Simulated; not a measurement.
# SrCa2: a trial structure relaxed, part 3 of 3

Where does SrCa2 go from the start given, marcasite type (Pnnm, No. 58)?

DFT PBE, scalar-relativistic, plane waves, PAW. Earlier steps stand in the parts before.

**4. Full relaxation**

File input.yaml:

```yaml
crystal:
  lattice:
    - [-2.0109552614, 2.8674344788, 6.0065978244]
    - [2.0109552614, -2.8674344788, 6.0065978244]
    - [2.0109552614, 2.8674344788, -6.0065978244]
  atoms:
    - { symbol: Sr, position: [0.0, 0.0, 0.0] }
    - { symbol: Ca, position: [0.3306163743, 0.3306163743, 0.0] }
    - { symbol: Ca, position: [0.6693836257, 0.6693836257, 0.0] }
basis:
  ecutwfc: 420
kpoints:
  mp_grid: { grid: [14, 14, 14] }
hamiltonian:
  xc: pbe
scf:
  occupations: { method: gaussian, width: 0.1 }
output:
  forces: true
  stress: true
  eigenvalues: true
relax:
  adjacent_minimum: "off"
  f_tol: 0.01
  max_steps: 80
  cell: { stress_tol: 0.05 }
```

On the command line:

```sh
$ dft run input.yaml --threads 1 --pin off --max-ram 2560MiB --backend cpu --events-out ev --progress --plain --runs-dir out
```

Output:

```text
Warning: RAYON_NUM_THREADS=1 ignored (pool sized by the plan → 1); use --threads N
basis.fft_grid_basis auto: the FFT boxes are laid along the combinations [[1, 0, 1], [0, 1, 1], [0, 0, 1]] of the cell's own vectors, 5.735, 4.022 and 6.953 Å long. The dense box has 40×27×48 points. Along the cell's own vectors, as sized, it would have 48×48×48, 2.13 times as many. Of the 8 symmetry operations that the crystal satisfies within crystal.symmetry.tolerance (time reversal apart; of a slab, those that keep its plane) the dense box along the cell's own vectors carries 8, and the one as laid loses 6 of those. basis.fft_grid_basis: typed keeps the cell's own vectors: state it where this run's energies or levels are differenced outside the engine with another run's, or held beside a run that keeps those vectors.
Engine: dft, x86_64-unknown-linux-gnu
Pseudopotentials: kind: paw
Pseudopotential: Sr, paw, valence charge 10, recommended cutoff 420 eV (normal), Sr.paw
Pseudopotential: Ca, paw, valence charge 10, recommended cutoff 420 eV (normal), Ca.paw
Functional definition: PBE
  parameter kappa = 0.804
  parameter beta = 0.06672455060314922
  exchange = pbe_x(kappa = kappa, mu = beta*pi^2/3)
  correlation = pbe_c(beta = beta)
Crystal: 3 atoms, lattice volume = 138.543 Å³
Basis set: ecut = 420 eV, 2711 PW (Γ), FFT grids on a1+a3, a2+a3, a3, exchange–correlation on 80×54×96 points (8 copies of the dense FFT grid, shifted against one another)
Bands: 19, of which v1, the nominal top of the filled ones, is band 15 counted from 1 (14 counted from 0)
Symmetry: 8 space group operations
Space group: Immm (ITA 71), of the structure as read, at distance tolerance 5.2e-5 Å
k-points: 428 of 2744
Non-local potential: Sr, projectors of the file, l = 0: 3, l = 1: 2, l = 2: 2
Non-local potential: Ca, projectors of the file, l = 0: 3, l = 1: 2, l = 2: 2
PAW form: soft (Blöchl's): semilocal exchange-correlation on the pseudo side does not see the compensation charge
PAW one-centre angular grid: Sr, 110 points (default); XC on 64 Gauss nodes
PAW one-centre angular grid: Ca, 110 points (default); XC on 64 Gauss nodes
Initial density: superposition of atomic densities (neutral atoms: chi_scale 0, normalization atom), corrected by the library's trained network
Initial wavefunctions: pseudopotential atomic-orbital guess
Functional: x = pbe(κ = 0.804, μ = 0.2195149727645171), c = pbe(β = 0.06672455060314922)
SCF iter   1: F=—  HF=-7177.907836 eV  |F-HF|=—  |Δ(HF+E_count)|=         —  Δρ=1.04e-3  dr2=2.81e-3  ethr=1.77e-3  ⟨swp⟩=7.2  Hψ=46677  notcnv=0
preconditioner: auto → Kerker (q_TF=auto, 2.114 Å⁻¹)  [metal: Δε(μ)=0.002 eV  Ē_g=2.066 eV  σ=0.100 eV  W_gap=0.01  n_scr=20 (ndim 8)  ℏωp=7.7 eV  f_vac=0.000  D(μ)=4.05/eV (n_scr^D=34)]
SCF iter   2: F=—  HF=-7177.910321 eV  |F-HF|=—  |Δ(HF+E_count)|=   2.48e-3  Δρ=6.82e-4  dr2=1.23e-3  ethr=9.36e-6  ⟨swp⟩=3.7  Hψ=20199  notcnv=0
SCF iter   3: F=—  HF=-7177.910384 eV  |F-HF|=—  |Δ(HF+E_count)|=   6.36e-5  Δρ=1.92e-4  dr2=1.06e-4  ethr=4.10e-6  ⟨swp⟩=2.1  Hψ=9672  notcnv=0
SCF iter   4: F=—  HF=-7177.910365 eV  |F-HF|=—  |Δ(HF+E_count)|=   1.90e-5  Δρ=7.84e-5  dr2=1.54e-5  ethr=3.53e-7  ⟨swp⟩=2.5  Hψ=14408  notcnv=0
SCF iter   5: F=—  HF=-7177.910359 eV  |F-HF|=—  |Δ(HF+E_count)|=   6.08e-6  Δρ=3.00e-5  dr2=3.41e-6  ethr=5.13e-8  ⟨swp⟩=1.9  Hψ=8943  notcnv=0
SCF iter   6: F=—  HF=-7177.910359 eV  |F-HF|=—  |Δ(HF+E_count)|=   6.27e-7  Δρ=7.83e-6  dr2=2.04e-7  ethr=1.14e-8  ⟨swp⟩=2.0  Hψ=9497  notcnv=0
SCF iter   7: F=-7177.910359 eV  HF=-7177.910359 eV  |F-HF|=1.26e-10  |Δ(HF+E_count)|=   3.23e-8  Δρ=1.66e-6  dr2=5.21e-9  ethr=3.33e-10  ⟨swp⟩=7.7  Hψ=44518  notcnv=0
SCF 1 converged in 7 iterations: F = -7177.910359 eV  dr2 = 5.21e-9
relax step   1: F+E_penalty+E_count = -7177.91035854 eV  Δ(F+E_penalty+E_count) = +0.000e0 eV  max|allowed force component| = 1.232e-2 eV/Å  Δτ_max = 0.0000 Å  P = -0.022 GPa  Ω = 138.543 Å³  (7 SCF iters, dr2 threshold 1.00e-7 eV, accepted)
Crystal: 3 atoms, lattice volume = 138.456 Å³
Initial density: handed on by an earlier stage of this run
Initial wavefunctions: those handed on with the density
iter 1 solved again at ethr=2.19e-7 eV; its pass at ethr=3.10e-3 eV (dr2=6.57e-5 eV) is discarded
SCF iter   1: F=—  HF=-7177.910634 eV  |F-HF|=—  |Δ(HF+E_count)|=         —  Δρ=7.12e-5  dr2=2.98e-5  ethr=2.19e-7  ⟨swp⟩=3.0  Hψ=60460  notcnv=0
preconditioner: auto → Kerker (q_TF=auto, 2.114 Å⁻¹)  [metal: Δε(μ)=0.001 eV  Ē_g=2.062 eV  σ=0.100 eV  W_gap=0.00  n_scr=20 (ndim 8)  ℏωp=7.7 eV  f_vac=0.000  D(μ)=4.07/eV (n_scr^D=34)]
SCF iter   2: F=—  HF=-7177.910625 eV  |F-HF|=—  |Δ(HF+E_count)|=   9.33e-6  Δρ=4.35e-5  dr2=1.14e-5  ethr=9.92e-8  ⟨swp⟩=1.1  Hψ=8193  notcnv=0
SCF iter   3: F=—  HF=-7177.910623 eV  |F-HF|=—  |Δ(HF+E_count)|=   1.95e-6  Δρ=6.71e-6  dr2=1.44e-7  ethr=3.81e-8  ⟨swp⟩=2.0  Hψ=9265  notcnv=0
SCF iter   4: F=-7177.910623 eV  HF=-7177.910623 eV  |F-HF|=1.49e-9  |Δ(HF+E_count)|=   1.87e-8  Δρ=2.29e-6  dr2=1.07e-8  ethr=1.05e-10  ⟨swp⟩=6.7  Hψ=37963  notcnv=0
SCF 2 converged in 4 iterations: F = -7177.910623 eV  dr2 = 1.07e-8
relax step   2: F+E_penalty+E_count = -7177.91062267 eV  Δ(F+E_penalty+E_count) = -2.641e-4 eV  max|allowed force component| = 7.266e-3 eV/Å  Δτ_max = 0.0029 Å  P = -0.012 GPa  Ω = 138.456 Å³  energy of the carried Pulay correction = +2.668e-6 eV  (4 SCF iters, dr2 threshold 3.14e-8 eV, accepted)
Crystal: 3 atoms, lattice volume = 138.206 Å³
Basis set: ecut = 420 eV, 2695 PW (Γ), FFT grids on a1+a3, a2+a3, a3, exchange–correlation on 80×54×96 points (8 copies of the dense FFT grid, shifted against one another)
iter 1 solved again at ethr=4.34e-7 eV; its pass at ethr=3.10e-3 eV (dr2=1.30e-4 eV) is discarded
SCF iter   1: F=—  HF=-7177.911236 eV  |F-HF|=—  |Δ(HF+E_count)|=         —  Δρ=2.10e-4  dr2=1.30e-4  ethr=4.34e-7  ⟨swp⟩=3.3  Hψ=67085  notcnv=0
preconditioner: auto → Kerker (q_TF=auto, 2.115 Å⁻¹)  [metal: Δε(μ)=0.001 eV  Ē_g=2.065 eV  σ=0.100 eV  W_gap=0.01  n_scr=20 (ndim 8)  ℏωp=7.7 eV  f_vac=0.000  D(μ)=4.12/eV (n_scr^D=34)]
SCF iter   2: F=—  HF=-7177.911240 eV  |F-HF|=—  |Δ(HF+E_count)|=   4.29e-6  Δρ=1.36e-4  dr2=5.57e-5  ethr=4.33e-7  ⟨swp⟩=1.1  Hψ=8171  notcnv=0
SCF iter   3: F=—  HF=-7177.911241 eV  |F-HF|=—  |Δ(HF+E_count)|=   7.93e-7  Δρ=2.30e-5  dr2=1.24e-6  ethr=1.86e-7  ⟨swp⟩=2.0  Hψ=9465  notcnv=0
SCF iter   4: F=—  HF=-7177.911244 eV  |F-HF|=—  |Δ(HF+E_count)|=   2.53e-6  Δρ=7.17e-6  dr2=1.05e-7  ethr=4.13e-9  ⟨swp⟩=2.2  Hψ=14172  notcnv=0
SCF iter   5: F=-7177.911244 eV  HF=-7177.911244 eV  |F-HF|=1.50e-9  |Δ(HF+E_count)|=   1.08e-8  Δρ=1.12e-6  dr2=3.39e-9  ethr=6.94e-11  ⟨swp⟩=6.4  Hψ=37055  notcnv=0
SCF 3 converged in 5 iterations: F = -7177.911244 eV  dr2 = 3.39e-9
relax step   3: F+E_penalty+E_count = -7177.91124372 eV  Δ(F+E_penalty+E_count) = -6.211e-4 eV  max|allowed force component| = 1.727e-3 eV/Å  Δτ_max = 0.0061 Å  P = +0.018 GPa  Ω = 138.206 Å³  energy of the carried Pulay correction = +1.038e-5 eV  (5 SCF iters, dr2 threshold 2.08e-8 eV, accepted)
Initial wavefunctions: pseudopotential atomic-orbital guess (no wavefunctions were taken with the density)
iter 1 solved again at ethr=3.35e-7 eV; its pass at ethr=3.10e-3 eV (dr2=1.01e-4 eV) is discarded
SCF iter   1: F=—  HF=-7177.911241 eV  |F-HF|=—  |Δ(HF+E_count)|=         —  Δρ=7.80e-6  dr2=1.05e-8  ethr=3.35e-7  ⟨swp⟩=4.5  Hψ=76017  notcnv=0
eigensolver tolerance schedule: the retry pair's looser diagonalisation over-reported the residual by 9533.90 of it (diagonalisation noise at an unbounded share of the residual, at the tolerance the schedule requests for it); recorded, not acted on — ethr = c·dr2/N_el stays at c = 1.0e-1
preconditioner: auto → Kerker (q_TF=auto, 2.115 Å⁻¹)  [metal: Δε(μ)=0.003 eV  Ē_g=2.066 eV  σ=0.100 eV  W_gap=0.02  n_scr=20 (ndim 8)  ℏωp=7.7 eV  f_vac=0.000  D(μ)=4.12/eV (n_scr^D=34)]
SCF iter   2: F=—  HF=-7177.911235 eV  |F-HF|=—  |Δ(HF+E_count)|=   6.52e-6  Δρ=4.04e-6  dr2=4.06e-9  ethr=3.51e-11  ⟨swp⟩=3.3  Hψ=19761  notcnv=0
SCF iter   3: F=—  HF=-7177.911235 eV  |F-HF|=—  |Δ(HF+E_count)|=   2.03e-8  Δρ=5.57e-7  dr2=1.54e-10  ethr=1.35e-11  ⟨swp⟩=2.4  Hψ=13620  notcnv=0
SCF iter   4: F=-7177.911235 eV  HF=-7177.911235 eV  |F-HF|=0.00e0  |Δ(HF+E_count)|=  2.15e-10  Δρ=1.17e-7  dr2=2.40e-11  ethr=1.00e-12  ⟨swp⟩=7.6  Hψ=45132  notcnv=0
SCF 4 converged in 4 iterations: F = -7177.911235 eV  dr2 = 2.40e-11
relax step   4: F+E_penalty+E_count = -7177.91123482 eV  Δ(F+E_penalty+E_count) = +8.905e-6 eV  max|allowed force component| = 1.751e-3 eV/Å  Δτ_max = 0.0000 Å  P = +0.018 GPa  Ω = 138.206 Å³  stress off target by 4.57e-2 GPa  SCF on the basis re-selected at this cell (its energy is not comparable with the rows above)  (4 SCF iters)
basis re-selected at this cell: Δ(F+E_penalty+E_count) = +8.905e-6 eV, ΔP = -0.000 GPa vs the last step (what re-selecting the basis moved, of the pressure what is left beyond the Pulay correction that the steps carried, after the strain that the cell walked since its last selection, with what the two solves' SCF thresholds leave and, on support functions, any second-order correction that the steps lacked; it is no measure of the basis error at this ecutwfc). This SCF's stress stands 4.57e-2 GPa from its target on what of the cell is left free (relax.cell.stress_tol is 5.00e-2 GPa) and its largest allowed force component is 1.75e-3 eV/Å (relax.f_tol is 1.00e-2 eV/Å): within both
SCF converged after 4 iterations
Free energy (F): -7177.911235 eV
Harris-Foulkes:  -7177.911235 eV  (|F-HF|=0.00e0)
Internal energy: -7177.890651 eV  (E = F + TS)
E sigma→0 (E₀):  -7177.900943 eV
Entropy (-TS):   -0.020584 eV (-6.861 meV/atom)
Fermi energy:    5.035138 eV
--- Per-component energies (eV) ---
  E_band       = -485.522283
  E_kinetic    = 792.539075
  E_local      = -2472.176622  (includes V_loc(G=0)·N_el)
  E_nonlocal   = 330.017886
  E_hartree    = 765.895254
  E_xc         = -443.086768
  E_vxc        = -498.113990  (∫ρ·V_xc dr)
  E_paw        = -4411.151682  (= ΣΔE_a)
  E_vpaw       = -169.579088  (= ΣTr[D̂ρ^β])
  E_aug_tail   = -0.000013  (compensation charges beyond the density's cutoff)
  E_ewald      = -1739.927781
  E_smearing   = -0.020584  (= −TS)
  E_closure    = 0.000000  (closes the sum)
  Σ components = -7177.911235   (vs F -7177.911235, Δ=0.00e0)
--- Forces (eV/Å), atoms counted from 1 ---
  atom   1  Sr    -0.00000000     0.00000000    -0.00000000
  atom   2  Ca    -0.00000000     0.00000000    -0.00175116
  atom   3  Ca     0.00000000     0.00000000     0.00175116
  max |Σ_I F_I| component: 9.47e-30 eV/Å
--- Stress (GPa, compression-positive) ---
        0.045712       0.000000       0.000000
        0.000000       0.004964       0.000000
        0.000000       0.000000       0.003228
  P = ⅓ Tr σ = 0.0180 GPa (0.180 kbar)
--- Band table (eV; the first three rows and the last of 428) ---
  k-point 0: bands = ["-37.1505", "-37.1424", "-31.2392", "-18.1559", "-18.1518", "-18.1125", "-18.1064", "-18.1041", "-18.0864", "-13.2466", "-13.2398", "-13.1575", "1.1544", "4.6823", "5.0178", "5.5289", "5.5325", "5.6932", "6.0314"]
  k-point 1: bands = ["-37.1502", "-37.1425", "-31.2387", "-18.1549", "-18.1518", "-18.1143", "-18.1062", "-18.1047", "-18.0893", "-13.2456", "-13.2391", "-13.1668", "1.2406", "4.7354", "5.0440", "5.3149", "5.4384", "5.8972", "6.1077"]
  k-point 2: bands = ["-37.1493", "-37.1426", "-31.2373", "-18.1523", "-18.1519", "-18.1197", "-18.1073", "-18.1053", "-18.0964", "-13.2428", "-13.2371", "-13.1926", "1.4940", "4.8825", "5.0365", "5.1589", "5.2822", "6.0619", "6.1891"]
  k-point 427: bands = ["-37.1494", "-37.1435", "-31.2393", "-18.1584", "-18.1331", "-18.1309", "-18.1082", "-18.1016", "-18.0847", "-13.2486", "-13.2395", "-13.1574", "2.3042", "2.3561", "4.5313", "5.5240", "6.0407", "6.3356", "6.5304"]
--- Relaxed structure (3 steps of the walk, 3 accepted, 1 SCFs on fresh bases) ---
  F+E_penalty+E_count = -7177.91123482 eV   max|allowed force component| = 1.751e-3 eV/Å   (the final SCF, on the basis selected at the relaxed cell)
  cell:  # Å, volume = 138.2059 Å³
    - [-2.0171417528678526, 2.8326040040257148, 6.0470582632350975]
    - [2.0171417528678526, -2.8326040040257148, 6.0470582632350975]
    - [2.0171417528678526, 2.8326040040257148, -6.0470582632350975]
  atoms:
    - { symbol: Sr, position: [-1.2033458364525518e-20, -1.2033458364525518e-20, 8.745522522989526e-38] }
    - { symbol: Ca, position: [0.32986799367647696, 0.32986799367647696, 8.745522522989526e-38] }
    - { symbol: Ca, position: [0.670132006323523, 0.670132006323523, -1.7491045045979054e-37] }
```

It took 2.3 min on 1 thread of INTEL XEON PLATINUM 8581C at 2.10GHz (Emerald Rapids), shared host; peak memory 1.1 GiB.

Relaxation path:

```csv
step,energy from step 1 (eV/cell),largest force component (eV/Å),pressure (GPa),volume (Å³)
1,0.0000,0.0123,-0.02,138.54
2,-0.0003,0.0073,-0.01,138.46
3,-0.0009,0.0017,0.02,138.21
4,-0.0009,0.0018,0.02,138.21
```

Step 1 is the start. Step 4 repeats the geometry before it on a plane-wave basis chosen anew for that cell, so its energy need not be comparable with the rows above.

Lengths and angles in the start's conventional setting:

|  | before | after | change |
| --- | --- | --- | --- |
| a (Å) | 4.022 | 4.034 | +0.3 % |
| b (Å) | 5.735 | 5.665 | -1.2 % |
| c (Å) | 12.013 | 12.094 | +0.7 % |
| volume (Å³/atom) | 46.18 | 46.07 | -0.2 % |
| shortest distance (Å) | 3.972 | 3.978 | +0.2 % |
| space group (0.01 Å) | Immm | Immm | same |

The run keeps the 8 symmetry operations of the start, so it could not have lowered the symmetry.

**5. Changed: chi_scale 0.0**

File input.yaml:

```yaml
crystal:
  lattice:
    - [-2.0171417529, 2.832604004, 6.0470582632]
    - [2.0171417529, -2.832604004, 6.0470582632]
    - [2.0171417529, 2.832604004, -6.0470582632]
  atoms:
    - { symbol: Sr, position: [0.0, 0.0, 0.0] }
    - { symbol: Ca, position: [0.3298679937, 0.3298679937, 0.0] }
    - { symbol: Ca, position: [0.6701320063, 0.6701320063, 0.0] }
basis:
  ecutwfc: 420
kpoints:
  mp_grid: { grid: [14, 14, 14] }
hamiltonian:
  xc: pbe
scf:
  occupations: { method: gaussian, width: 0.1 }
  initial_density: { chi_scale: 0.0 }
output:
  forces: true
  eigenvalues: true
  stress: true
```

On the command line:

```sh
$ dft run input.yaml --threads 1 --pin off --max-ram 2560MiB --backend cpu --events-out ev --progress --plain --runs-dir out
```

Output, cut to the lines that bear on the results:

```text
Warning: RAYON_NUM_THREADS=1 ignored (pool sized by the plan → 1); use --threads N
[...]
[... 4 set-up lines as earlier in the session ...]
[...]
Crystal: 3 atoms, lattice volume = 138.206 Å³
[...]
--- Stress (GPa, compression-positive) ---
        0.045705       0.000000       0.000000
        0.000000       0.004959       0.000000
        0.000000       0.000000       0.003249
  P = ⅓ Tr σ = 0.0180 GPa (0.180 kbar)
--- Band table (eV; the first three rows and the last of 428) ---
  k-point 0: bands = ["-37.1505", "-37.1425", "-31.2393", "-18.1559", "-18.1518", "-18.1125", "-18.1065", "-18.1041", "-18.0864", "-13.2467", "-13.2399", "-13.1576", "1.1544", "4.6823", "5.0177", "5.5289", "5.5325", "5.6932", "6.0313"]
[...]
```

Run time: 32 s. Hardware: 1 thread of INTEL XEON PLATINUM 8581C at 2.10GHz (Emerald Rapids), shared host; peak memory 1 GiB.

```
    run     ending  energy change  pressure (GPa)  gap (eV)  force (eV/Å)  cycles     time
 step 4  converged              0             0.0      0.00          0.00       -  2.3 min
variant  converged   0.0 meV/atom             0.0      0.00          0.00       7     32 s
```

With the changed start the energy agrees within 0.5 meV/atom.

**6. Results**

The summary covers parts 1 to 3. Changes of volume or cell count from the first structure of part 1.

Formation energies count from the elements, computed with the same settings in runs not shown here.

```
                          quantity                                                                       value
               cell (conventional)  a = 4.034 Å, b = 5.665 Å, c = 12.094 Å, α = 90.00°, β = 90.00°, γ = 90.00°
                       space group                                                               Immm (No. 71)
                            volume                                                               46.07 Å³/atom
                   gap on the mesh                                                                none (metal)
formation energy from the elements                                                              +0.014 eV/atom
```

The structure ended in another space group than at the start: Pnnm to Immm. The formation energy of +0.01 eV/atom is positive, so the elements lie lower than this structure; another structure of the compound can lie lower.
